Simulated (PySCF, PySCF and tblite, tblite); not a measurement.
# C₆H₉N: a scan of pseudorotation

Aim: follow energy and NMR parameters of C₆H₉N (`N#CC1CCCC1`) along pseudorotation.

Programs: PySCF 2.14.0 with density-fitted response routines of our own, and tblite 0.8.0. All values are computed, except where a source is named. Atoms count from 0 throughout.

## 1. The starting structure

16 atoms, charge 0, multiplicity 1; geometry from: force field or distance geometry start.

Bonds of the start (Å): C1–C2 1.45, C2–C3 1.53, C2–C6 1.53, C2–H7 1.10, C3–C4 1.54, C3–H8 1.10, C3–H9 1.09, C4–C5 1.53, C4–H10 1.10, C4–H11 1.09, C5–C6 1.53, C5–H12 1.09, C5–H13 1.10, C6–H14 1.09, C6–H15 1.09, N0–C1 1.18.

## 2. GFN2-xTB relaxation, start minimum

Job settings and geometry (Å):

```
{"job": {"xc": "GFN2-xTB", "basis": "xTB", "kind": "relax"}, "charge": 0, "multiplicity": 1}
N      2.926600     0.043100     0.999800
C      2.007100     0.256300     0.295700
C      0.871900     0.510400    -0.574900
C     -0.257400     1.259800     0.142900
C     -1.038500     0.163400     0.894700
C     -0.765000    -1.139300     0.137100
C      0.176000    -0.774900    -1.016400
H      1.211300     1.090100    -1.443600
H      0.106900     2.026300     0.835600
H     -0.921500     1.731200    -0.577200
H     -2.110000     0.394800     0.916300
H     -0.695600     0.077200     1.925900
H     -1.687100    -1.599500    -0.217300
H     -0.275200    -1.859100     0.809900
H      0.869000    -1.582500    -1.239500
H     -0.426000    -0.588400    -1.900600
```

The run is started by

```bash
> OMP_NUM_THREADS=1 python ens_run.py task.json out
```

The driver reads the study from task.json and runs its stages one after another.

What it wrote:

```text
step      E/eV     max force
  0    -553.14330    4.017
  1    -552.79041   13.373
  2    -553.22182    1.203
  3    -553.23057    0.504
  4    -553.23920    0.618
  5    -553.24300    0.517
  6    -553.24539    0.141
  7    -553.24589    0.072
  8    -553.24641    0.140
  9    -553.24689    0.153
 10    -553.24732    0.102
 11    -553.24764    0.056
 12    -553.24796    0.106
 13    -553.24836    0.138
 14    -553.24880    0.107
 15    -553.24915    0.045
 16    -553.24940    0.051
 17    -553.24964    0.077
 18    -553.24988    0.071
 19    -553.25013    0.046
 20    -553.25035    0.033
 21    -553.25052    0.042
 22    -553.25065    0.037
 23    -553.25074    0.022
 24    -553.25082    0.019
 25    -553.25090    0.037
 26    -553.25100    0.045
 27    -553.25112    0.039
 28    -553.25123    0.029
 29    -553.25132    0.031
 30    -553.25142    0.039
 31    -553.25156    0.039
 32    -553.25173    0.034
 33    -553.25192    0.032
 34    -553.25207    0.036
 35    -553.25218    0.037
 36    -553.25226    0.025
 37    -553.25231    0.015
 38    -553.25235    0.015
 39    -553.25238    0.016
 40    -553.25240    0.013
 41    -553.25242    0.008
 42    -553.25242    0.005
 43    -553.25243    0.004
 44    -553.25243    0.005
 45    -553.25243    0.004
 46    -553.25243    0.002
 47    -553.17768    2.664
 48    -553.04057    8.422
 49    -553.23883    0.319
 50    -553.24559    0.198
 51    -553.24997    0.090
 52    -553.25070    0.063
 53    -553.25170    0.047
 54    -553.25196    0.043
 55    -553.25237    0.037
 56    -553.25251    0.027
 57    -553.25258    0.025
 58    -553.25265    0.020
 59    -553.25274    0.027
 60    -553.25285    0.026
 61    -553.25297    0.029
 62    -553.25310    0.033
 63    -553.25328    0.032
 64    -553.25347    0.039
 65    -553.25361    0.026
 66    -553.25370    0.020
 67    -553.25376    0.024
 68    -553.25383    0.027
 69    -553.25389    0.020
 70    -553.25393    0.014
 71    -553.25395    0.016
 72    -553.25398    0.019
 73    -553.25404    0.025
 74    -553.25410    0.026
 75    -553.25417    0.019
 76    -553.25421    0.015
 77    -553.25425    0.016
 78    -553.25430    0.023
 79    -553.25435    0.022
 80    -553.25438    0.015
 81    -553.25441    0.012
 82    -553.25443    0.013
 83    -553.25445    0.010
 84    -553.25446    0.006
 85    -553.25446    0.006
 86    -553.25447    0.006
 87    -553.25447    0.008
 88    -553.25448    0.005
 89    -553.25448    0.005
 90    -553.25449    0.006
 91    -553.25450    0.011
 92    -553.25451    0.015
 93    -553.25453    0.015
 94    -553.25456    0.015
 95    -553.25460    0.017
 96    -553.25465    0.017
 97    -553.25471    0.023
 98    -553.25481    0.033
 99    -553.25499    0.047
100    -553.25528    0.075
101    -553.25575    0.092
102    -553.25653    0.070
103    -553.25669    0.165
104    -553.25740    0.114
105    -553.25840    0.052
106    -553.25905    0.069
107    -553.25988    0.079
108    -553.26069    0.074
109    -553.26129    0.143
110    -553.26303    0.094
111    -553.26400    0.195
112    -553.25079    0.484
113    -553.26566    0.075
114    -553.26632    0.118
115    -553.26759    0.194
116    -553.26803    0.093
117    -553.26872    0.109
118    -553.26960    0.110
119    -553.27061    0.056
120    -553.27101    0.076
121    -553.27149    0.060
122    -553.27180    0.056
123    -553.27228    0.042
124    -553.27252    0.057
125    -553.27267    0.037
126    -553.27279    0.028
127    -553.27292    0.030
128    -553.27304    0.035
129    -553.27313    0.026
130    -553.27325    0.027
131    -553.27338    0.029
132    -553.27351    0.036
133    -553.27366    0.037
134    -553.27383    0.031
135    -553.27400    0.034
136    -553.27414    0.031
137    -553.27426    0.024
138    -553.27439    0.030
139    -553.27458    0.051
140    -553.27469    0.054
141    -553.27480    0.054
142    -553.27489    0.035
143    -553.27497    0.026
144    -553.27501    0.012
145    -553.27504    0.020
146    -553.27506    0.010
147    -553.27508    0.010
148    -553.27510    0.011
149    -553.27512    0.010
150    -553.27513    0.015
151    -553.27514    0.008
152    -553.27514    0.009
153    -553.27515    0.007
154    -553.27515    0.005
155    -553.27516    0.004
156    -553.27516    0.003
157    -553.27516    0.002
```

Relaxing gained 0.132 eV and moved the atoms by 0.64 Å on average (rms).

## 3. Relaxed scan, pseudorotation

Job settings and geometry (Å):

```
{"job": {"xc": "GFN2-xTB", "basis": "xTB", "coordinate": [["phase", [2, 3, 4, 5, 6], 1]], "kind": "drive"}, "charge": 0, "multiplicity": 1}
N      3.128796     0.591842     0.457943
C      2.095443     0.559700    -0.031038
C      0.782865     0.506226    -0.623237
C     -0.254103     1.190498     0.296814
C     -0.967922     0.033635     0.990604
C     -1.058054    -1.020697    -0.108011
C      0.318808    -0.964220    -0.772277
H      0.836011     1.009765    -1.593094
H      0.217588     1.875299     1.001250
H     -0.962096     1.756904    -0.309871
H     -1.942570     0.322669     1.380559
H     -0.359462    -0.339913     1.815937
H     -1.833105    -0.741544    -0.824160
H     -1.286914    -2.012841     0.277172
H      1.013349    -1.624052    -0.248807
H      0.287953    -1.270636    -1.816932
```

What it wrote:

```text
point  coordinate     E/eV
  0     -0.000     -553.27466
  1     18.000     -553.27034
  2     36.000     -553.26351
  3     54.000     -553.25697
  4     72.000     -553.25286
  5     90.000     -553.25106
  6    108.000     -553.25277
  7    126.000     -553.25672
  8    144.100     -553.26354
  9    162.000     -553.27000
 10    180.000     -553.27470
 11    198.000     -553.27411
 12    215.900     -553.26817
 13    233.900     -553.25983
 14    252.000     -553.25410
 15    270.000     -553.25219
 16    288.000     -553.25413
 17    306.100     -553.25970
 18    324.000     -553.26791
 19    342.000     -553.27411
```

The highest point is number 5, 0.5 kcal/mol above the first.

## 4. Shieldings, coordinate held at 0: B3LYP/pcSseg-1

Job settings and geometry (Å):

```
{"job": {"kind": "nmr", "xc": "B3LYP", "basis": "pcSseg-1", "every": 2, "pop": false}, "charge": 0, "multiplicity": 1}
N      3.168852     0.653043     0.342700
C      2.114910     0.592668    -0.097290
C      0.776959     0.503604    -0.623709
C     -0.235179     1.181862     0.331371
C     -0.994008     0.026098     0.980727
C     -1.068593    -1.012585    -0.133585
C      0.335038    -0.975439    -0.736488
H      0.772167     0.992656    -1.602411
H      0.263592     1.815202     1.064896
H     -0.920597     1.803917    -0.245798
H     -1.973708     0.329954     1.346070
H     -0.420317    -0.374443     1.818105
H     -1.808778    -0.709996    -0.876769
H     -1.332427    -2.003458     0.231931
H      1.006675    -1.605138    -0.149429
H      0.357872    -1.325922    -1.767305
```

What it wrote:

```text
coarse grid: 13160 points
cycle   1  E = -288.6382392306  dE =  8.480e-01  |g| = 5.279e-01  |ddm| = 3.601e+00
cycle   2  E = -288.4823762607  dE =  1.559e-01  |g| = 1.002e+00  |ddm| = 1.333e+00
cycle   3  E = -288.7003299295  dE = -2.180e-01  |g| = 1.953e-01  |ddm| = 8.857e-01
cycle   4  E = -288.7086524498  dE = -8.323e-03  |g| = 5.470e-02  |ddm| = 1.730e-01
cycle   5  E = -288.7093151831  dE = -6.627e-04  |g| = 1.066e-02  |ddm| = 5.765e-02
cycle   6  E = -288.7093412079  dE = -2.602e-05  |g| = 2.262e-03  |ddm| = 1.222e-02
cycle   7  E = -288.7093424357  dE = -1.228e-06  |g| = 2.848e-04  |ddm| = 2.867e-03
final grid: 126592 points
cycle   8  E = -288.7671320950  dE = -4.227e-05  |g| = 6.073e-03  |ddm| = 2.584e-02
cycle   9  E = -288.7671255907  dE =  6.504e-06  |g| = 7.977e-03  |ddm| = 1.194e-02
cycle  10  E = -288.7671414041  dE = -1.581e-05  |g| = 1.066e-03  |ddm| = 7.000e-03
cycle  11  E = -288.7671415704  dE = -1.663e-07  |g| = 6.321e-04  |ddm| = 1.252e-03
cycle  12  E = -288.7671416512  dE = -8.088e-08  |g| = 1.004e-04  |ddm| = 4.340e-04
cycle  13  E = -288.7671416536  dE = -2.329e-09  |g| = 2.220e-05  |ddm| = 1.056e-04
cycle  14  E = -288.7671416537  dE = -1.111e-10  |g| = 3.949e-06  |ddm| = 2.549e-05
converged SCF energy = -288.7671416537

GIAO shielding tensors (ppm)
atom      isotropic    diamagn.    paramagn.     s11        s22        s33       span
  0 N      -29.302     341.710    -371.011   -195.361   -175.198    282.653    478.014
  1 C       53.680     259.775    -206.095    -73.413    -61.840    296.293    369.706
  2 C      155.845     249.428     -93.583    131.205    167.483    168.846     37.642
  3 C      144.189     246.589    -102.399    113.222    154.887    164.459     51.237
  4 C      150.183     246.945     -96.762    125.623    158.758    166.167     40.544
  5 C      148.783     247.552     -98.769    123.115    157.739    165.497     42.382
  6 C      144.228     246.359    -102.131    114.600    152.331    165.754     51.154
  7 H       29.209      29.401      -0.192     25.571     26.573     35.482      9.911
  8 H       29.667      30.241      -0.574     25.303     28.248     35.450     10.146
  9 H       29.961      30.581      -0.620     24.992     28.288     36.604     11.612
 10 H       29.996      29.564       0.432     25.401     27.285     37.302     11.902
 11 H       30.149      30.975      -0.827     26.197     28.025     36.224     10.027
 12 H       30.479      30.693      -0.214     25.944     28.198     37.297     11.353
 13 H       29.882      29.608       0.274     25.428     27.128     37.089     11.661
 14 H       29.972      30.839      -0.867     25.105     29.324     35.489     10.384
 15 H       29.548      29.683      -0.134     25.003     27.859     35.783     10.780
```

It took 17 s on 1 thread of Arm Neoverse V2, shared host; peak memory 0.74 GiB.

Key values: HOMO -8.77 eV, LUMO 0.28 eV; dipole 4.25 D.

## 5. Shieldings, coordinate held at 72: B3LYP/pcSseg-1

Job settings and geometry (Å):

```
{"job": {"kind": "nmr", "xc": "B3LYP", "basis": "pcSseg-1", "every": 2, "pop": false}, "charge": 0, "multiplicity": 1}
N      3.221757     1.081754    -0.561804
C      2.106182     0.831548    -0.590824
C      0.705723     0.505680    -0.604161
C     -0.028632     1.026908     0.642528
C     -1.260231     0.116990     0.785989
C     -1.027184    -1.080577    -0.152702
C      0.446174    -1.005608    -0.549360
H      0.257788     0.926679    -1.511295
H      0.624507     0.926404     1.510879
H     -0.296991     2.077869     0.543315
H     -2.170040     0.648827     0.509525
H     -1.372108    -0.209851     1.818989
H     -1.649527    -0.984032    -1.043374
H     -1.270501    -2.028820     0.323429
H      1.074877    -1.454131     0.221872
H      0.654630    -1.500204    -1.497194
```

What it wrote:

```text
coarse grid: 13160 points
cycle   1  E = -288.6398972483  dE =  8.446e-01  |g| = 5.228e-01  |ddm| = 3.641e+00
cycle   2  E = -288.4873176691  dE =  1.526e-01  |g| = 9.939e-01  |ddm| = 1.361e+00
cycle   3  E = -288.7007612015  dE = -2.134e-01  |g| = 1.928e-01  |ddm| = 9.116e-01
cycle   4  E = -288.7088593451  dE = -8.098e-03  |g| = 5.486e-02  |ddm| = 1.724e-01
cycle   5  E = -288.7095309617  dE = -6.716e-04  |g| = 1.130e-02  |ddm| = 6.015e-02
cycle   6  E = -288.7095607687  dE = -2.981e-05  |g| = 2.105e-03  |ddm| = 1.298e-02
cycle   7  E = -288.7095618310  dE = -1.062e-06  |g| = 2.264e-04  |ddm| = 2.732e-03
final grid: 126592 points
cycle   8  E = -288.7677238981  dE = -4.265e-05  |g| = 5.895e-03  |ddm| = 2.714e-02
cycle   9  E = -288.7677178005  dE =  6.098e-06  |g| = 7.719e-03  |ddm| = 1.145e-02
cycle  10  E = -288.7677326194  dE = -1.482e-05  |g| = 1.084e-03  |ddm| = 6.777e-03
cycle  11  E = -288.7677328003  dE = -1.809e-07  |g| = 6.167e-04  |ddm| = 1.293e-03
cycle  12  E = -288.7677328768  dE = -7.652e-08  |g| = 1.028e-04  |ddm| = 4.418e-04
cycle  13  E = -288.7677328793  dE = -2.476e-09  |g| = 2.022e-05  |ddm| = 1.062e-04
cycle  14  E = -288.7677328794  dE = -8.936e-11  |g| = 3.934e-06  |ddm| = 2.231e-05
converged SCF energy = -288.7677328794

GIAO shielding tensors (ppm)
atom      isotropic    diamagn.    paramagn.     s11        s22        s33       span
  0 N      -32.188     341.683    -373.870   -194.603   -191.930    289.971    484.574
  1 C       56.755     258.280    -201.526    -63.872    -61.674    295.810    359.682
  2 C      151.234     249.234     -97.999    128.351    157.233    168.118     39.768
  3 C      145.474     246.637    -101.164    112.546    153.585    170.291     57.745
  4 C      155.518     246.642     -91.124    123.718    170.231    172.606     48.888
  5 C      152.292     246.899     -94.607    122.795    164.240    169.842     47.047
  6 C      142.888     246.723    -103.835    114.313    150.293    164.057     49.744
  7 H       29.630      30.064      -0.435     25.773     27.852     35.264      9.491
  8 H       30.039      30.948      -0.909     25.178     29.361     35.579     10.400
  9 H       29.620      29.827      -0.206     25.027     28.104     35.729     10.702
 10 H       30.030      29.762       0.268     24.917     28.129     37.044     12.127
 11 H       29.931      29.846       0.085     25.022     28.026     36.746     11.725
 12 H       30.202      30.268      -0.066     25.192     28.348     37.067     11.874
 13 H       29.905      29.457       0.448     25.300     27.590     36.826     11.526
 14 H       30.216      31.084      -0.869     25.970     29.108     35.569      9.599
 15 H       29.714      29.812      -0.097     25.315     27.862     35.965     10.650
```

Wall time 17 s (1 thread of Arm Neoverse V2, shared host); peak memory 0.82 GiB.

Key values: HOMO -8.76 eV, LUMO 0.38 eV; dipole 4.31 D.

## 6. Shieldings, coordinate held at 144.1: B3LYP/pcSseg-1

Job settings and geometry (Å):

```
{"job": {"kind": "nmr", "xc": "B3LYP", "basis": "pcSseg-1", "every": 2, "pop": false}, "charge": 0, "multiplicity": 1}
N      3.267720     0.852741    -0.268704
C      2.138009     0.739281    -0.406343
C      0.716596     0.575077    -0.556992
C     -0.049406     0.986548     0.711554
C     -1.346243     0.194707     0.592666
C     -0.874483    -1.180002     0.117941
C      0.329761    -0.904253    -0.798246
H      0.389724     1.193363    -1.399872
H      0.503283     0.670672     1.598321
H     -0.205107     2.063063     0.765132
H     -1.993057     0.653898    -0.157161
H     -1.892090     0.144608     1.533268
H     -1.660372    -1.727999    -0.399288
H     -0.560632    -1.773377     0.977504
H      1.163743    -1.563871    -0.557458
H      0.077673    -1.060261    -1.846831
```

What it wrote:

```text
coarse grid: 13160 points
cycle   1  E = -288.6389682168  dE =  8.467e-01  |g| = 5.256e-01  |ddm| = 3.627e+00
cycle   2  E = -288.4842790524  dE =  1.547e-01  |g| = 9.993e-01  |ddm| = 1.363e+00
cycle   3  E = -288.7004907127  dE = -2.162e-01  |g| = 1.937e-01  |ddm| = 9.131e-01
cycle   4  E = -288.7086819671  dE = -8.191e-03  |g| = 5.473e-02  |ddm| = 1.728e-01
cycle   5  E = -288.7093483199  dE = -6.664e-04  |g| = 1.116e-02  |ddm| = 5.937e-02
cycle   6  E = -288.7093772550  dE = -2.894e-05  |g| = 2.161e-03  |ddm| = 1.284e-02
cycle   7  E = -288.7093783719  dE = -1.117e-06  |g| = 2.465e-04  |ddm| = 2.732e-03
final grid: 126592 points
cycle   8  E = -288.7675456828  dE = -4.229e-05  |g| = 5.974e-03  |ddm| = 2.667e-02
cycle   9  E = -288.7675390421  dE =  6.641e-06  |g| = 7.925e-03  |ddm| = 1.165e-02
cycle  10  E = -288.7675547049  dE = -1.566e-05  |g| = 9.456e-04  |ddm| = 6.875e-03
cycle  11  E = -288.7675548240  dE = -1.190e-07  |g| = 6.143e-04  |ddm| = 1.191e-03
cycle  12  E = -288.7675549002  dE = -7.626e-08  |g| = 9.979e-05  |ddm| = 4.315e-04
cycle  13  E = -288.7675549025  dE = -2.320e-09  |g| = 1.984e-05  |ddm| = 1.063e-04
cycle  14  E = -288.7675549026  dE = -8.731e-11  |g| = 3.329e-06  |ddm| = 2.193e-05
converged SCF energy = -288.7675549026

GIAO shielding tensors (ppm)
atom      isotropic    diamagn.    paramagn.     s11        s22        s33       span
  0 N      -30.798     341.698    -372.497   -191.598   -187.261    286.464    478.062
  1 C       55.386     258.688    -203.302    -67.494    -62.427    296.078    363.572
  2 C      153.172     249.193     -96.021    128.407    161.411    169.698     41.291
  3 C      142.411     246.403    -103.992    114.540    151.733    160.959     46.420
  4 C      149.028     247.452     -98.424    122.745    159.401    164.939     42.195
  5 C      152.313     246.854     -94.542    123.623    163.804    169.511     45.887
  6 C      147.498     246.442     -98.944    111.559    157.737    173.197     61.638
  7 H       29.408      29.774      -0.366     25.789     27.073     35.362      9.573
  8 H       30.191      31.092      -0.901     25.950     29.104     35.519      9.569
  9 H       29.671      29.781      -0.110     25.302     27.804     35.908     10.605
 10 H       30.422      30.635      -0.213     26.000     28.202     37.065     11.065
 11 H       29.946      29.522       0.424     25.443     27.245     37.150     11.707
 12 H       29.961      29.442       0.519     25.197     27.649     37.037     11.840
 13 H       30.046      30.499      -0.453     25.269     28.260     36.610     11.340
 14 H       29.806      30.527      -0.721     24.985     29.008     35.425     10.440
 15 H       29.662      30.014      -0.352     24.706     28.343     35.938     11.232
```

Run time: 17 s. Hardware: 1 thread of Arm Neoverse V2, shared host; peak memory 0.81 GiB.

This run: HOMO -8.75 eV, LUMO 0.34 eV; dipole 4.32 D.

## 7. Shieldings, coordinate held at 215.9: B3LYP/pcSseg-1

Job settings and geometry (Å):

```
{"job": {"kind": "nmr", "xc": "B3LYP", "basis": "pcSseg-1", "every": 2, "pop": false}, "charge": 0, "multiplicity": 1}
N      3.017217     0.052019     0.640353
C      2.038868     0.292266     0.099147
C      0.795681     0.588896    -0.569679
C     -0.217098     1.188570     0.434566
C     -1.235648     0.074006     0.728128
C     -0.611232    -1.202987     0.164790
C      0.143708    -0.712218    -1.064931
H      1.016022     1.275168    -1.392930
H      0.295727     1.502412     1.344528
H     -0.703383     2.065323     0.008681
H     -2.174415     0.281800     0.212517
H     -1.449089    -0.011359     1.791998
H     -1.355340    -1.960757    -0.074938
H      0.095311    -1.624345     0.881986
H      0.878104    -1.430520    -1.428056
H     -0.554284    -0.484837    -1.872257
```

What it wrote:

```text
coarse grid: 13160 points
cycle   1  E = -288.6382609649  dE =  8.495e-01  |g| = 5.262e-01  |ddm| = 3.591e+00
cycle   2  E = -288.4853544009  dE =  1.529e-01  |g| = 9.929e-01  |ddm| = 1.311e+00
cycle   3  E = -288.6999311968  dE = -2.146e-01  |g| = 1.968e-01  |ddm| = 8.676e-01
cycle   4  E = -288.7083496323  dE = -8.418e-03  |g| = 5.500e-02  |ddm| = 1.746e-01
cycle   5  E = -288.7090174800  dE = -6.678e-04  |g| = 9.892e-03  |ddm| = 5.671e-02
cycle   6  E = -288.7090394876  dE = -2.201e-05  |g| = 2.319e-03  |ddm| = 1.174e-02
cycle   7  E = -288.7090407918  dE = -1.304e-06  |g| = 2.929e-04  |ddm| = 3.027e-03
final grid: 126592 points
cycle   8  E = -288.7668533338  dE = -3.897e-05  |g| = 6.168e-03  |ddm| = 2.502e-02
cycle   9  E = -288.7668454808  dE =  7.853e-06  |g| = 8.390e-03  |ddm| = 1.215e-02
cycle  10  E = -288.7668627158  dE = -1.723e-05  |g| = 1.431e-03  |ddm| = 7.403e-03
cycle  11  E = -288.7668630864  dE = -3.705e-07  |g| = 5.589e-04  |ddm| = 1.351e-03
cycle  12  E = -288.7668631503  dE = -6.394e-08  |g| = 8.070e-05  |ddm| = 3.859e-04
cycle  13  E = -288.7668631518  dE = -1.508e-09  |g| = 2.201e-05  |ddm| = 9.862e-05
cycle  14  E = -288.7668631519  dE = -1.104e-10  |g| = 4.300e-06  |ddm| = 2.554e-05
converged SCF energy = -288.7668631519

GIAO shielding tensors (ppm)
atom      isotropic    diamagn.    paramagn.     s11        s22        s33       span
  0 N      -30.895     342.006    -372.900   -203.825   -171.930    283.072    486.897
  1 C       53.943     260.618    -206.675    -75.056    -59.104    295.989    371.045
  2 C      153.020     249.779     -96.760    132.749    160.756    165.555     32.806
  3 C      147.932     246.633     -98.701    117.567    154.273    171.957     54.391
  4 C      152.904     246.596     -93.693    124.840    163.753    170.118     45.278
  5 C      151.103     247.129     -96.026    125.386    163.058    164.866     39.480
  6 C      143.829     246.692    -102.863    119.201    154.569    157.717     38.516
  7 H       29.078      29.328      -0.249     25.044     26.691     35.501     10.457
  8 H       29.731      30.434      -0.703     24.968     28.769     35.455     10.487
  9 H       29.760      30.146      -0.385     24.595     28.183     36.503     11.908
 10 H       30.277      30.270       0.007     25.029     28.370     37.433     12.404
 11 H       29.796      29.687       0.109     25.309     27.348     36.732     11.423
 12 H       30.006      29.655       0.351     25.378     27.335     37.305     11.927
 13 H       29.919      31.164      -1.245     26.220     27.741     35.795      9.575
 14 H       29.766      30.131      -0.365     25.608     27.573     36.118     10.510
 15 H       30.281      30.802      -0.521     25.754     27.985     37.106     11.352
```

Wall time 17 s (1 thread of Arm Neoverse V2, shared host); peak memory 0.82 GiB.

This run: HOMO -8.80 eV, LUMO 0.26 eV; dipole 4.12 D.

[end of part 1 of 4]
